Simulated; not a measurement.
Geometry optimisation, DFT PBE-D3(BJ), scalar-relativistic, plane waves, PAW.

The input (input.yaml):

```yaml
crystal:
  lattice:
    - [5.671, 0.0, 0.0]
    - [0.0, 5.671, 0.0]
    - [0.0, 0.0, 21.5065]
  atoms:
    - { symbol: Th, position: [0.5, 0.0, 0.04649757] }
    - { symbol: S, position: [0.0, 0.0, 0.04649757] }
    - { symbol: Th, position: [0.5, 0.5, 0.17834143] }
    - { symbol: S, position: [0.0, 0.5, 0.17834143] }
    - { symbol: Th, position: [0.0, 0.0, 0.17834143] }
    - { symbol: S, position: [0.5, 0.0, 0.17834143] }
    - { symbol: Th, position: [0.0, 0.5, 0.04649757] }
    - { symbol: S, position: [0.5, 0.5, 0.04649757] }
    - { symbol: Th, position: [0.5, 0.0, 0.31018529] }
    - { symbol: S, position: [0.0, 0.0, 0.31018529] }
    - { symbol: Th, position: [0.5, 0.5, 0.44202915] }
    - { symbol: S, position: [0.0, 0.5, 0.44202915] }
    - { symbol: Th, position: [0.0, 0.0, 0.44202915] }
    - { symbol: S, position: [0.5, 0.0, 0.44202915] }
    - { symbol: Th, position: [0.0, 0.5, 0.31018529] }
    - { symbol: S, position: [0.5, 0.5, 0.31018529] }
    - { symbol: F, position: [0.25, 0.75, 0.52665473] }
    - { symbol: H, position: [-0.16666667, 0.83333333, 0.53641922] }
basis:
  ecutwfc: 420.0
kpoints:
  mp_grid: { grid: [2, 2, 1] }
hamiltonian:
  xc: pbe
  dispersion: d3bj
scf:
  occupations: { method: fermi_dirac, width: 0.02 }
  lower_state_search: "off"
relax:
  f_tol: 0.03
  max_steps: 60
  adjacent_minimum: "off"
  constraints: [{ sites: [0, 1, 6, 7] }]
```

Command:

```bash
$ dft run input.yaml --threads 2 --pin off --max-ram 5120MiB --backend cpu --events-out ev --progress --plain --runs-dir out
```

Question: Where does it end, and by what steps?

Answer: The run converged. Limits of this set-up: coarse k mesh, slab without dipole correction, a typed lattice constant that wasn't relaxed here. After 9 steps the energy has fallen by 1.954 eV; H18 moved furthest, 0.89 Å. Joined: Th11–H18 (3.36 → 2.25 Å).

| step | energy less start (eV) | largest force component (eV/Å) | accepted |
| --- | --- | --- | --- |
| 0 | 0.0000 | 2.086 | yes |
| 1 | -0.9903 | 1.008 | yes |
| 2 | -1.4293 | 0.450 | yes |
| 3 | -1.6070 | 0.406 | yes |
| 4 | -1.7808 | 0.348 | yes |
| 5 | -1.9160 | 0.194 | yes |
| 6 | -1.9274 | 0.258 | yes |
| 7 | -1.9506 | 0.069 | yes |
| 8 | -1.9516 | 0.076 | yes |
| 9 | -1.9539 | 0.029 | yes |

```xyz
18
Lattice="5.6710 0.0000 0.0000 0.0000 5.6710 0.0000 0.0000 0.0000 21.5065" Properties=species:S:1:pos:R:3
Th 2.836 0.000 1.000
S 0.000 0.000 1.000
Th 2.876 2.960 3.861
S 0.042 2.732 3.773
Th 0.049 -0.101 3.863
S 2.891 0.129 3.773
Th 0.000 2.836 1.000
S 2.836 2.836 1.000
Th 2.865 -0.093 6.608
S 0.030 0.148 6.731
Th 2.875 3.125 9.585
S 0.017 2.518 9.388
Th 0.049 -0.259 9.583
S 2.908 0.348 9.387
Th 0.045 2.959 6.609
S 2.881 2.719 6.732
F 1.463 4.272 11.139
H -1.372 4.267 10.905
```

Whether the end is a true minimum wasn't checked by a vibrational analysis.

Run time: 4.3 min on 2 threads of AMD EPYC 7571, with other jobs on the host, peak memory 1.3 GiB.
